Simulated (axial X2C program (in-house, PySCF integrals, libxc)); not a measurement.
# A two-component session on TeF: EOM-EA-CCSD levels

Aim: EOM-EA-CCSD levels of TeF, with spin–orbit coupling in the Hamiltonian from the start.

Program: an in-house X2C program for linear molecules on PySCF integrals. Level of theory: two-component X2C with atomic mean-field terms, Te dyall-acv3z, F dyall-av3z. These are calculated values, not measurements.

## 1. Set-up

File task.json:

```json
{
 "zs": [
  52,
  9
 ],
 "q": 0,
 "bas": [
  "dyall-acv3z",
  "dyall-av3z"
 ],
 "r0": 2.0,
 "eom": "ea",
 "thr": -1.0,
 "nmax": 92,
 "grid": [
  1,
  0.96,
  1.045,
  0.92,
  1.09,
  1.15
 ]
}
```

Keys: zs atomic numbers; q charge; bas basis sets; r0 starting distance in Å; eom kind of EOM run; thr threshold in hartree for freezing inner shells (an s shell follows its p shell); nmax most natural virtual spinors; grid distances as factors.

Launch:

```
> python soeom.py task.json out
```

Nuclei are Gaussian, cores are contracted, and the Gaunt term is on.

## 2. EOM-EA-CCSD at 1.916 Å

Reference: the closed shell TeF⁺; 12 electrons correlated, 92 virtual spinors; roots sought by Ω: 1/2: 5, 3/2: 4, 5/2: 2, 7/2: 1.

Output:

```text
two-component X2C + atomic mean field  HF
basis functions 194  fitting functions 973  grid points 5080
iter        total energy     max residual
   1      -6887.282452669     2.11e-01
   2      -6887.311032083     8.50e-03
   3      -6887.312244323     6.36e-03
   4      -6887.312876106     1.44e-03
   5      -6887.312972842     7.84e-04
   6      -6887.312995274     2.97e-04
   7      -6887.313001879     1.70e-04
   8      -6887.313003588     5.40e-05
   9      -6887.313003824     2.72e-05
  10      -6887.313003869     1.45e-05
  11      -6887.313003884     5.44e-06
  12      -6887.313003887     1.11e-06
  13      -6887.313003887     2.12e-07
converged
one-electron -9689.05792703  Coulomb 2861.08825137  exact exchange -184.54813313  xc functional 0.00000000  nuclear repulsion 129.25622897  atomic mean-field constant -4.05142407
correlated 12  virtual 282  natural virtual 92  E(MP2) -0.378058956  MP2 remainder -0.053856270
iter   CCSD correlation   residual
   1     -0.320228606   1.84e-01
   2     -0.332516728   1.15e-01
   3     -0.340081236   7.13e-02
   4     -0.341389553   4.63e-02
   5     -0.342612367   2.93e-02
   6     -0.343238261   1.26e-02
   7     -0.343289614   5.44e-03
   8     -0.343319004   2.38e-03
   9     -0.343354723   1.23e-03
  10     -0.343340559   5.35e-04
  11     -0.343338485   1.93e-04
  12     -0.343334572   8.75e-05
  13     -0.343333862   4.45e-05
  14     -0.343333786   2.53e-05
  15     -0.343333525   1.77e-05
  16     -0.343333337   1.20e-05
  17     -0.343333005   6.79e-06
  18     -0.343332906   4.03e-06
  19     -0.343332721   2.63e-06
  20     -0.343332688   1.47e-06
  21     -0.343332667   7.54e-07
  22     -0.343332662   3.94e-07
(T) -0.015068752  T1 0.0325  D1 0.0653  max T2 0.314
EOM-EA-CCSD roots
2*Omega      energy/Eh   energy/eV  one-particle weight
    1      -0.25099338     -6.8299      0.825
    1      -0.24434684     -6.6490      0.055
    1      -0.14327864     -3.8988      0.025
    1      -0.12162913     -3.3097      0.976
    1      -0.08254661     -2.2462      0.982
    3      -0.33486513     -9.1121      0.951
    3      -0.17957282     -4.8864      0.000
    3      -0.13345067     -3.6314      0.008
    3      -0.07688608     -2.0922      0.981
    5      -0.12827273     -3.4905      0.001
    5      -0.05085729     -1.3839      0.861
    7      -0.01179401     -0.3209      0.000
```

T1 in the output is the amplitude norm over the root of the electron number; divide by √2 for the Lee–Taylor value.

| Ω | binding energy (eV) | above lowest (cm⁻¹) | spinor | weight |
| --- | --- | --- | --- | --- |
| 3/2 | 9.112 | 0 | 89% Te pπ | 0.95 |
| 1/2 | 6.830 | 18410 | 60% Te pσ, 16% Te dσ, 12% F pσ | 0.82 |
| 1/2 | 3.310 | 46800 | 88% Te sσ, 6% Te pσ | 0.98 |
| 1/2 | 2.246 | 55380 | 92% Te pπ | 0.98 |
| 3/2 | 2.092 | 56620 | 94% Te pπ | 0.98 |
| 5/2 | 1.384 | 62330 | 99% Te dδ | 0.86 |

Run time: 30 s. Hardware: 1 thread of Arm Neoverse N1, shared host; peak memory 0.76 GiB.

## 3. EOM-EA-CCSD at 1.839 Å

| Ω | binding energy (eV) | above lowest (cm⁻¹) | spinor | weight |
| --- | --- | --- | --- | --- |
| 3/2 | 8.953 | 0 | 88% Te pπ, 6% F pπ | 0.95 |
| 1/2 | 6.428 | 20360 | 59% Te pσ, 18% Te dσ, 10% F pσ | 0.63 |
| 1/2 | 3.272 | 45820 | 88% Te sσ, 6% Te pσ | 0.97 |
| 1/2 | 2.227 | 54250 | 93% Te pπ | 0.98 |
| 3/2 | 2.075 | 55470 | 94% Te pπ | 0.98 |
| 5/2 | 1.350 | 61320 | 99% Te dδ | 0.86 |

Run time: 38 s. Hardware: 1 thread of Arm Neoverse N1, shared host; peak memory 0.8 GiB.

## 4. EOM-EA-CCSD at 2.002 Å

| Ω | binding energy (eV) | above lowest (cm⁻¹) | spinor | weight |
| --- | --- | --- | --- | --- |
| 3/2 | 9.278 | 0 | 91% Te pπ | 0.95 |
| 1/2 | 7.220 | 16600 | 61% Te pσ, 14% Te dσ, 14% F pσ | 0.90 |
| 1/2 | 3.348 | 47830 | 87% Te sσ, 7% Te pσ | 0.98 |
| 1/2 | 2.269 | 56520 | 92% Te pπ | 0.98 |
| 3/2 | 2.113 | 57790 | 94% Te pπ | 0.98 |
| 5/2 | 1.425 | 63340 | 99% Te dδ | 0.86 |

It took 34 s on 1 thread of Arm Neoverse N1, shared host; peak memory 0.8 GiB.

## 5. EOM-EA-CCSD at 1.763 Å

| Ω | binding energy (eV) | above lowest (cm⁻¹) | spinor | weight |
| --- | --- | --- | --- | --- |
| 3/2 | 8.782 | 0 | 86% Te pπ, 7% F pπ | 0.95 |
| 1/2 | 6.088 | 21730 | 58% Te pσ, 20% Te dσ, 9% F sσ | 0.90 |
| 1/2 | 3.229 | 44790 | 89% Te sσ, 6% Te pσ | 0.96 |
| 1/2 | 2.210 | 53010 | 93% Te pπ | 0.98 |
| 3/2 | 2.059 | 54230 | 94% Te pπ | 0.98 |
| 5/2 | 1.318 | 60200 | 99% Te dδ | 0.86 |

It took 34 s on 1 thread of Arm Neoverse N1, shared host; peak memory 0.8 GiB.

## 6. EOM-EA-CCSD at 2.088 Å

| Ω | binding energy (eV) | above lowest (cm⁻¹) | spinor | weight |
| --- | --- | --- | --- | --- |
| 3/2 | 9.426 | 0 | 93% Te pπ | 0.95 |
| 1/2 | 7.588 | 14830 | 61% Te pσ, 15% F pσ, 12% Te dσ | 0.91 |
| 1/2 | 3.382 | 48750 | 87% Te sσ, 7% Te pσ | 0.98 |
| 1/2 | 2.293 | 57530 | 91% Te pπ | 0.98 |
| 3/2 | 2.134 | 58820 | 94% Te pπ | 0.98 |
| 5/2 | 1.466 | 64200 | 99% Te dδ | 0.86 |

Run time: 36 s. Hardware: 1 thread of Arm Neoverse N1, shared host; peak memory 0.86 GiB.

## 7. EOM-EA-CCSD at 2.203 Å

| Ω | binding energy (eV) | above lowest (cm⁻¹) | spinor | weight |
| --- | --- | --- | --- | --- |
| 3/2 | 9.597 | 0 | 94% Te pπ | 0.95 |
| 1/2 | 8.025 | 12680 | 62% Te pσ, 18% F pσ, 9% Te dσ | 0.91 |
| 1/2 | 3.421 | 49810 | 87% Te sσ, 7% Te pσ | 0.97 |
| 1/2 | 2.324 | 58660 | 89% Te pπ, 6% Te dπ | 0.98 |
| 3/2 | 2.160 | 59980 | 93% Te pπ | 0.98 |
| 5/2 | 1.552 | 64890 | 100% Te dδ | 0.63 |

Run time: 37 s. Hardware: 1 thread of Arm Neoverse N1, shared host; peak memory 0.86 GiB.

## 8. Curves of the states

Energies in eV from the lowest point of the lowest state; states are followed by energy order within each Ω.

| R (Å) | (1)Ω=3/2 | (4)Ω=1/2 | (5)Ω=1/2 | (4)Ω=3/2 | (2)Ω=5/2 |
| --- | --- | --- | --- | --- | --- |
| 1.763 | 0.3599 | 5.9130 | 6.9321 | 7.0833 | 7.8235 |
| 1.839 | 0.0779 | 5.7584 | 6.8036 | 6.9559 | 7.6809 |
| 1.916 | 0.0000 | 5.8024 | 6.8659 | 7.0200 | 7.7282 |
| 2.002 | 0.0745 | 6.0043 | 7.0826 | 7.2390 | 7.9273 |
| 2.088 | 0.2592 | 6.3038 | 7.3925 | 7.5517 | 8.2192 |
| 2.203 | 0.6029 | 6.7788 | 7.8764 | 8.0398 | 8.6485 |

Constants where the minimum is well bracketed (masses 129.906 and 18.998 u):

| state | Te (cm⁻¹) | Re (Å) | ωe (cm⁻¹) |
| --- | --- | --- | --- |
| (1)Ω=3/2 | 0 | 1.916 | 617 |
| (4)Ω=1/2 | 46410 | 1.856 | 707 |
| (5)Ω=1/2 | 54870 | 1.848 | 710 |
| (4)Ω=3/2 | 56100 | 1.847 | 712 |

## 9. Outcome

| quantity | value |
| --- | --- |
| lowest root at 1.916 Å | Ω = 3/2, 9.112 eV |
| next root led by one particle | Ω = 1/2, about 18410 cm⁻¹ higher |
| T1 of the reference | 0.023 |
| lowest state, Re and ωe | 1.916 Å, 617 cm⁻¹ |

The added electron is bound by 9.11 eV in a spinor of 89% Te pπ. Errors of 0.1 to 0.3 eV are usual at this size, and roots led by higher excitations are left out, so the list is incomplete, and low states of that kind can be missing. T1 or the largest double amplitude of the reference is raised, which lowers the reliability. The bond is 0.076 Å longer than in the closed-shell reference at CCSD (1.840 Å).
